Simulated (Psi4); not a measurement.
# SiH4O4 (orthosilicic acid) at B3LYP/def2-SVP

Aim: the vertical ionisation energy of SiH4O4 (orthosilicic acid) at B3LYP/def2-SVP, from 2 runs. 

The results are computed with Psi4 1.11.

## 1. The molecule

The species is SiH4O4 (9 atoms), meant as a singlet with charge 0. As SMILES, `O[Si](O)(O)O`. Geometry: relaxed at PBE0-D4/def2-TZVP. This is one conformer, not always the lowest.

Bond lengths: O1–Si2 1.631 Å, Si2–O3 1.631 Å, Si2–O4 1.631 Å, Si2–O5 1.631 Å, O1–H6 0.958 Å, O3–H7 0.958 Å, O4–H8 0.958 Å, O5–H9 0.958 Å. Angles: O1–Si2–O3 106.4°, O1–Si2–O4 115.8°, O1–Si2–O5 106.4°, O3–Si2–O4 106.4°, O3–Si2–O5 115.8°, O4–Si2–O5 106.4°, Si2–O1–H6 116.6°, Si2–O3–H7 116.6°, Si2–O4–H8 116.6°, Si2–O5–H9 116.6°.

## 2. The energy at B3LYP/def2-SVP

File h4o4si.xyz:

```xyz
9
H4O4Si
O     -0.969050     0.776350    -1.057560
Si     0.000010     0.000030    -0.000040
O      1.527610     0.433680    -0.372150
O     -0.043140    -1.629280    -0.059900
O     -0.515400     0.419370     1.489460
H     -0.639460     0.869750    -1.952330
H      2.226280    -0.135170    -0.046190
H     -0.768040    -2.056130     0.398680
H     -0.818790     1.321420     1.600040
```

File job.py:

```python
import psi4

psi4.set_memory('2200 MB')
psi4.set_num_threads(1)
psi4.core.set_output_file('h4o4si.out', False)

with open('h4o4si.xyz') as f:
    atoms = ''.join(f.readlines()[2:])
mol = psi4.geometry('0 1\n' + atoms + 'symmetry c1')

psi4.set_options({
    'basis': 'def2-SVP',
    'puream': True,
    'e_convergence': 1e-09,
    'd_convergence': 1e-08,
    'scf_type': 'pk',
    'dft_radial_points': 99,
    'dft_spherical_points': 590,
})

e_tot = psi4.energy('B3LYP', molecule=mol)
print('E =', round(e_tot, 9))
for k, v in sorted(psi4.core.scalar_variables().items()):
    print(f'{k:45s} {v:18.10f}')
```

On the command line:

```
$ python job.py
```

h4o4si.out:

```text
[...]
  Running in c1 symmetry.
[...]
  Nuclear repulsion =  269.977267005942508
[...]
  Multiplicity = 1
[...]
  Nalpha       = 25
  Nbeta        = 25
[...]
    Number of basis functions: 94
[...]
   @RKS iter   1:  -592.14927733175591   -8.50671e-02   1.27880e-02 DIIS/ADIIS
[...]
   @RKS iter  10:  -592.67490927094320   -3.41061e-13   8.15564e-10 DIIS
[...]
    Orbital Energies [Eh]
    ---------------------
    Doubly Occupied:
       1A    -66.177253     2A    -19.126570     3A    -19.126523
       4A    -19.126522     5A    -19.126510     6A     -5.332822
       7A     -3.695676     8A     -3.695676     9A     -3.695499
      10A     -1.018705    11A     -0.978640    12A     -0.978639
      13A     -0.972956    14A     -0.581904    15A     -0.521613
      16A     -0.521611    17A     -0.511983    18A     -0.390632
      19A     -0.365347    20A     -0.363546    21A     -0.363544
      22A     -0.340836    23A     -0.338160    24A     -0.309083
      25A     -0.309080
[...]
  @RKS Final Energy:  -592.67490927094320
   => Energetics <=
    Nuclear Repulsion Energy =            269.9772670059425081
    One-Electron Energy =               -1356.3880754518922913
    Two-Electron Energy =                 539.8161956395928200
    DFT Exchange-Correlation Energy =     -46.0802964645861337
    Empirical Dispersion Energy =           0.0000000000000000
    VV10 Nonlocal Energy =                  0.0000000000000000
    Total Energy =                       -592.6749092709432034
[...]
 Multipole Moments:
 ------------------------------------------------------------------------------------
     Multipole            Electronic (a.u.)      Nuclear  (a.u.)        Total (a.u.)
 ------------------------------------------------------------------------------------
 L = 1.  Multiply by 2.5417464519 to convert [e a0] to [Debye]
 Dipole X            :          0.0000240           -0.0000323           -0.0000083
 Dipole Y            :          0.0000827           -0.0002244           -0.0001417
 Dipole Z            :         -0.0001060            0.0003169            0.0002109
 Magnitude           :                                                    0.0002542
[...]
```

The script printed:

```text
E = -592.674909271
CURRENT ENERGY                                   -592.6749092709
CURRENT REFERENCE ENERGY                         -592.6749092709
DD SOLVATION ENERGY                                 0.0000000000
DFT FUNCTIONAL TOTAL ENERGY                      -592.6749092709
DFT TOTAL ENERGY                                 -592.6749092709
DFT VV10 ENERGY                                     0.0000000000
DFT XC ENERGY                                     -46.0802964646
GRID ELECTRONS ALPHA                               25.0000003674
GRID ELECTRONS BETA                                25.0000003674
GRID ELECTRONS TOTAL                               50.0000007348
NUCLEAR REPULSION ENERGY                          269.9772670059
ONE-ELECTRON ENERGY                             -1356.3880754519
PCM POLARIZATION ENERGY                             0.0000000000
PE ENERGY                                           0.0000000000
SCF ITERATION ENERGY                             -592.6749092709
SCF ITERATIONS                                     10.0000000000
SCF TOTAL ENERGY                                 -592.6749092709
TWO-ELECTRON ENERGY                               539.8161956396
XC GRID RADIAL POINTS                              99.0000000000
XC GRID SPHERICAL POINTS                          590.0000000000
XC GRID TOTAL POINTS                           499767.0000000000
```

Run time: 26 s. Hardware: 1 thread of AMD EPYC 7R43 (Zen 3), shared host; peak memory 0.89 GiB.

## 3. The doublet cation: energy and forces at UB3LYP/def2-SVP

File h4o4si.in:

```
memory 2200 MB

molecule geom {
  1 2
  O     -1.83123910     1.46708888    -1.99849876
  Si     0.00001890     0.00005669    -0.00007559
  O      2.88676453     0.81953643    -0.70326158
  O     -0.08152279    -3.07889298    -0.11319459
  O     -0.97396484     0.79249444     2.81467147
  H     -1.20840427     1.64358930    -3.68936900
  H      4.20705948    -0.25543428    -0.08728645
  H     -1.45138525    -3.88552258     0.75339601
  H     -1.54728885     2.49712190     3.02363739
  units bohr
  symmetry c1
  no_reorient
  no_com
}

set {
  reference            uks
  puream               true
  e_convergence        1e-09
  d_convergence        1e-08
  scf_type             pk
  dft_radial_points    99
  dft_spherical_points 590
  maxiter              100
}

result, w = gradient("b3lyp/def2-SVP", return_wfn=True)
```

On the command line:

```
$ psi4 h4o4si.in h4o4si.out -n 1
```

h4o4si.out:

```text
[...]
  Running in c1 symmetry.
[...]
  Nuclear repulsion =  269.977267110290256
[...]
  Multiplicity = 2
[...]
  Nalpha       = 25
  Nbeta        = 24
[...]
    Number of basis functions: 94
[...]
   @UKS iter   1:  -591.95082417411334    1.13386e-01   9.92313e-03 ADIIS/DIIS
[...]
   @UKS iter  17:  -592.27084498169870   -1.81899e-12   7.71818e-09 DIIS
[...]
   @S^2 Observed:                7.561513912E-01
[...]
    Orbital Energies [Eh]
    ---------------------
    Alpha Occupied:
       1A    -66.440404     2A    -19.409541     3A    -19.409495
       4A    -19.409240     5A    -19.409213     6A     -5.596727
       7A     -3.959621     8A     -3.959427     9A     -3.959322
      10A     -1.291448    11A     -1.252187    12A     -1.251747
      13A     -1.246372    14A     -0.842604    15A     -0.783776
      16A     -0.783129    17A     -0.774483    18A     -0.664269
      19A     -0.633716    20A     -0.633696    21A     -0.625879
      22A     -0.619655    23A     -0.605489    24A     -0.595282
      25A     -0.585640
    Alpha Virtual:
[...]
  @UKS Final Energy:  -592.27084498169870
   => Energetics <=
    Nuclear Repulsion Energy =            269.9772671102902564
    One-Electron Energy =               -1343.1671523923873792
    Two-Electron Energy =                 526.6571029369237067
    DFT Exchange-Correlation Energy =     -45.7380626365253491
    Empirical Dispersion Energy =           0.0000000000000000
    VV10 Nonlocal Energy =                  0.0000000000000000
    Total Energy =                       -592.2708449816987013
[...]
 Multipole Moments:
 ------------------------------------------------------------------------------------
     Multipole            Electronic (a.u.)      Nuclear  (a.u.)        Total (a.u.)
 ------------------------------------------------------------------------------------
 L = 1.  Multiply by 2.5417464519 to convert [e a0] to [Debye]
 Dipole X            :          0.0235027            0.0005481            0.0240508
 Dipole Y            :          0.0174550            0.0023622            0.0198172
 Dipole Z            :          0.0294753           -0.0029480            0.0265273
 Magnitude           :                                                    0.0409250
[...]
  -Total Gradient:
     Atom            X                  Y                   Z
    ------   -----------------  -----------------  -----------------
       1        0.008667446199     0.011566472724    -0.002434437476
       2       -0.002081182836    -0.001790678548    -0.002316583370
       3       -0.000178625915    -0.009140653093     0.005848149129
       4        0.002075452784    -0.002500413471     0.014293028190
       5       -0.000810228507     0.008335375191    -0.006918856074
       6       -0.001610279313    -0.011379194853     0.019403912113
       7       -0.018803255292     0.005645558500    -0.006709856979
       8        0.008580458989     0.017258436075    -0.011706309418
       9        0.004160705785    -0.017994384851    -0.009458432367
[...]
```

It took 71 s on 1 thread of AMD EPYC 7R43 (Zen 3), shared host; peak memory 0.9 GiB.

## 4. Results

Level: B3LYP/def2-SVP.

| quantity | value |
| --- | --- |
| singlet SiH4O4: total energy | -592.67491 Eh |
| singlet SiH4O4: dipole moment | 0.00 D |
| singlet SiH4O4: HOMO energy | -8.41 eV |
| singlet SiH4O4: LUMO energy | 0.74 eV |
| singlet SiH4O4: HOMO–LUMO gap | 9.16 eV |
| doublet cation: total energy | -592.27084 Eh |
| doublet cation: HOMO energy (highest over α and β) | -14.86 eV |
| doublet cation: LUMO energy (lowest over α and β) | -13.59 eV |
| doublet cation: ⟨S²⟩ | 0.756 |
| doublet cation: largest force on an atom | 1.160 eV/Å |
| vertical ionisation energy (to the doublet cation) | 10.995 eV |

In words: The vertical ionisation energy comes to 11.00 eV (254 kcal/mol). The negative HOMO energy of the first species, 8.41 eV, lies 2.58 eV below that difference.
